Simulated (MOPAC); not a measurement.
**GaH5SeO3 (SMILES [OH][Ga-]([OH])([OH])[SeH2+]): PM6-DH2 (COSMO water, electric field (0, 1, -0.5) V/angstrom)**

Aim: the vertical singlet–triplet gap of GaH5SeO3 at PM6-DH2 (COSMO water, electric field (0, 1, -0.5) V/angstrom), from 2 runs. 

The calculation is run with MOPAC 23.2.5.

8 further runs of the same task are left out: 2 that didn't finish, 6 set aside as unsound or not needed.

## Step 1: Starting point

The species is GaH5SeO3 (10 atoms), meant as a singlet with charge 0. SMILES: `[OH][Ga-]([OH])([OH])[SeH2+]`. Geometry: a rough force-field guess. This is one conformer, not always the lowest.

Bond lengths: O1–Ga2 1.775 Å, Ga2–O3 1.813 Å, Ga2–O4 1.792 Å, Ga2–Se5 2.393 Å, O1–H6 1.052 Å, O3–H7 1.044 Å, O4–H8 1.000 Å, Se5–H9 1.562 Å, Se5–H10 1.504 Å. Some angles: O1–Ga2–O3 107.4°, O1–Ga2–O4 111.9°, O1–Ga2–Se5 110.3°, O3–Ga2–O4 108.5°, O3–Ga2–Se5 109.8°, O4–Ga2–Se5 108.8°, Ga2–O1–H6 105.6°, Ga2–O3–H7 104.8°, Ga2–O4–H8 103.8°, Ga2–Se5–H9 91.7°.

## Step 2: Energy and one-electron properties at PM6-DH2 (COSMO water, electric field (0, 1, -0.5) V/angstrom)

job.mop

```
PM6-DH2 1SCF FIELD=(0,1.0,-0.5) RELSCF=0.01 DENSITY EPS=78.4 BONDS THREADS=1 AUX(PRECISION=6)
GaH5O3Se charge 0

O     0.000000  0    0.000000  0    0.000000  0   0   0   0
Ga    1.774711  1    0.000000  0    0.000000  0   1   0   0
O     1.812874  1  107.428540  1    0.000000  0   2   1   0
O     1.791645  1  111.894470  1 -119.005820  1   2   1   3
Se    2.393483  1  110.339810  1  119.650180  1   2   1   3
H     1.051918  1  105.617260  1   69.184240  1   1   2   4
H     1.044352  1  104.814380  1  177.058440  1   3   2   1
H     1.000365  1  103.794260  1   55.607300  1   4   2   1
H     1.561888  1   91.693720  1   59.854310  1   5   2   1
H     1.504424  1   91.513150  1   91.642280  1   5   9   2
```

The run is started by

```console
mopac job.mop
```

job.out:

```text
MOPAC v23.2.5
PM6-DH2 CALCULATION RESULTS
[...]
           Empirical Formula: H5 O3 Ga Se  =    10 atoms
      MOLECULAR POINT GROUP   :   C1
[...]
          *                 WARNING                   *
          *                                           *
[...]
          *              END OF WARNING               *
          *                                           *
[...]
     SCF FIELD WAS ACHIEVED
[...]
          FINAL HEAT OF FORMATION =       -201.42091 KCAL/MOL =    -842.74508 KJ/MOL
          VAN DER WAALS AREA      =        136.03 SQUARE ANGSTROMS
          DIELECTRIC ENERGY       =         -3.07156 EV
          COSMO AREA              =        136.03 SQUARE ANGSTROMS
          COSMO VOLUME            =        127.15 CUBIC ANGSTROMS
          IONIZATION POTENTIAL    =          9.688584 EV
          HOMO LUMO ENERGIES (EV) =         -9.689  0.247
          NO. OF FILLED LEVELS    =         16
          MOLECULAR WEIGHT        =        201.7327         POINT GROUP:  C1
[...]
                             CARTESIAN COORDINATES
   1    O        0.000000000     0.000000000     0.000000000
   2   Ga        1.774711000     0.000000000     0.000000000
   3    O        2.317695911     1.729647226     0.000000000
   4    O        2.442812248    -0.806103771    -1.453901386
   5   Se        2.606655120    -1.110234516     1.950386929
   6    H       -0.283186798    -1.002750307     0.144320956
   7    H        3.359691855     1.682412913     0.051811900
   8    H        2.022568252    -0.311524492    -2.215161167
   9    H        1.887549623    -2.439746502     1.556966941
  10    H        1.421611231    -0.662769903     2.762013673
           Empirical Formula: H5 O3 Ga Se  =    10 atoms
[...]
              NET ATOMIC CHARGES AND DIPOLE CONTRIBUTIONS
  ATOM NO.   TYPE          CHARGE      No. of ELECS.   s-Pop       p-Pop
    1          O          -0.815008        6.8150     1.79709     5.01792
    2         Ga           0.237668        2.7623     1.12548     1.63685
    3          O          -0.875193        6.8752     1.80994     5.06526
    4          O          -0.678254        6.6783     1.80506     4.87319
    5         Se           0.524199        5.4758     1.97959     3.49622
    6          H           0.430170        0.5698     0.56983
    7          H           0.363693        0.6363     0.63631
    8          H           0.291249        0.7088     0.70875
    9          H           0.336997        0.6630     0.66300
   10          H           0.184480        0.8155     0.81552
 DIPOLE           X         Y         Z       TOTAL
 POINT-CHG.     3.316   -11.545    11.905    16.912
 HYBRID        -0.877     0.174    -0.907     1.274
 SUM            2.439   -11.371    10.998    16.006
[...]
 * JOB ENDED NORMALLY *
[...]
```

It took 0.04 s on 1 thread of Arm Neoverse N1, shared host.

Atomic charges (e):

| atom | program's own |
| --- | --- |
| O1 | -0.815 |
| Ga2 | +0.238 |
| O3 | -0.875 |
| O4 | -0.678 |
| Se5 | +0.524 |
| H6 | +0.430 |
| H7 | +0.364 |
| H8 | +0.291 |
| H9 | +0.337 |
| H10 | +0.184 |

## Step 3: The triplet

calc.mop

```
TRIPLET RELSCF=0.01 DENSITY 1SCF EPS=78.4 ++
OPEN(2,2) BONDS FIELD=(0,1.0,-0.5) PM6-DH2 AUX(PRECISION=9) THREADS=1
GaH5O3Se

O     0.000000  0    0.000000  0    0.000000  0   0   0   0
Ga    1.774711  1    0.000000  0    0.000000  0   1   0   0
O     1.812874  1  107.428540  1    0.000000  0   2   1   0
O     1.791645  1  111.894470  1 -119.005820  1   2   1   3
Se    2.393483  1  110.339810  1  119.650180  1   2   1   3
H     1.051918  1  105.617260  1   69.184240  1   1   2   4
H     1.044352  1  104.814380  1  177.058440  1   3   2   1
H     1.000365  1  103.794260  1   55.607300  1   4   2   1
H     1.561888  1   91.693720  1   59.854310  1   5   2   1
H     1.504424  1   91.513150  1   91.642280  1   5   9   2
```

The run is started by

```console
mopac calc.mop
```

calc.out:

```text
MOPAC v23.2.5
PM6-DH2 CALCULATION RESULTS
[...]
           Empirical Formula: H5 O3 Ga Se  =    10 atoms
      MOLECULAR POINT GROUP   :   C1
[...]
          *                 WARNING                   *
          *                                           *
[...]
          *              END OF WARNING               *
          *                                           *
[...]
     SCF FIELD WAS ACHIEVED
[...]
          FINAL HEAT OF FORMATION =       -109.75022 KCAL/MOL =    -459.19490 KJ/MOL
          VAN DER WAALS AREA      =        136.03 SQUARE ANGSTROMS
          DIELECTRIC ENERGY       =         -3.57272 EV
          COSMO AREA              =        136.03 SQUARE ANGSTROMS
          COSMO VOLUME            =        127.15 CUBIC ANGSTROMS
          NO. OF FILLED LEVELS    =         15
[...]
                             CARTESIAN COORDINATES
   1    O        0.000000000     0.000000000     0.000000000
   2   Ga        1.774711000     0.000000000     0.000000000
   3    O        2.317695911     1.729647226     0.000000000
   4    O        2.442812248    -0.806103771    -1.453901386
   5   Se        2.606655120    -1.110234516     1.950386929
   6    H       -0.283186798    -1.002750307     0.144320956
   7    H        3.359691855     1.682412913     0.051811900
   8    H        2.022568252    -0.311524492    -2.215161167
   9    H        1.887549623    -2.439746502     1.556966941
  10    H        1.421611231    -0.662769903     2.762013673
           Empirical Formula: H5 O3 Ga Se  =    10 atoms
[...]
              NET ATOMIC CHARGES AND DIPOLE CONTRIBUTIONS
  ATOM NO.   TYPE          CHARGE      No. of ELECS.   s-Pop       p-Pop
    1          O          -0.716808        6.7168     1.81336     4.90345
    2         Ga           0.162995        2.8370     1.44717     1.38983
    3          O          -0.875234        6.8752     1.82891     5.04632
    4          O          -0.719881        6.7199     1.80544     4.91444
    5         Se           0.605633        5.3944     1.97301     3.42136
    6          H           0.411903        0.5881     0.58810
    7          H           0.330688        0.6693     0.66931
    8          H           0.292628        0.7074     0.70737
    9          H           0.328425        0.6716     0.67158
   10          H           0.179653        0.8203     0.82035
 DIPOLE           X         Y         Z       TOTAL
 POINT-CHG.     2.605   -11.884    12.795    17.655
 HYBRID        -0.609    -0.657    -0.208     0.920
 SUM            1.996   -12.541    12.587    17.880
[...]
 * JOB ENDED NORMALLY *
[...]
```

It took 0.06 s on 1 thread of Arm Neoverse N1, shared host.

Atomic charges (e):

| atom | program's own |
| --- | --- |
| O1 | -0.717 |
| Ga2 | +0.163 |
| O3 | -0.875 |
| O4 | -0.720 |
| Se5 | +0.606 |
| H6 | +0.412 |
| H7 | +0.331 |
| H8 | +0.293 |
| H9 | +0.328 |
| H10 | +0.180 |

## Step 4: Results

At PM6-DH2 (COSMO water, electric field (0, 1, -0.5) V/angstrom):

| quantity | value |
| --- | --- |
| singlet: dipole moment | 16.01 D |
| singlet: HOMO–LUMO gap | 9.94 eV |
| singlet: heat of formation | -201.4 kcal/mol |
| triplet: dipole moment | 17.88 D |
| triplet: heat of formation | -109.8 kcal/mol |
| vertical energy of the triplet above the singlet | 3.975 eV |

What this shows: At this shape the triplet lies 3.98 eV (384 kJ/mol) above the singlet.
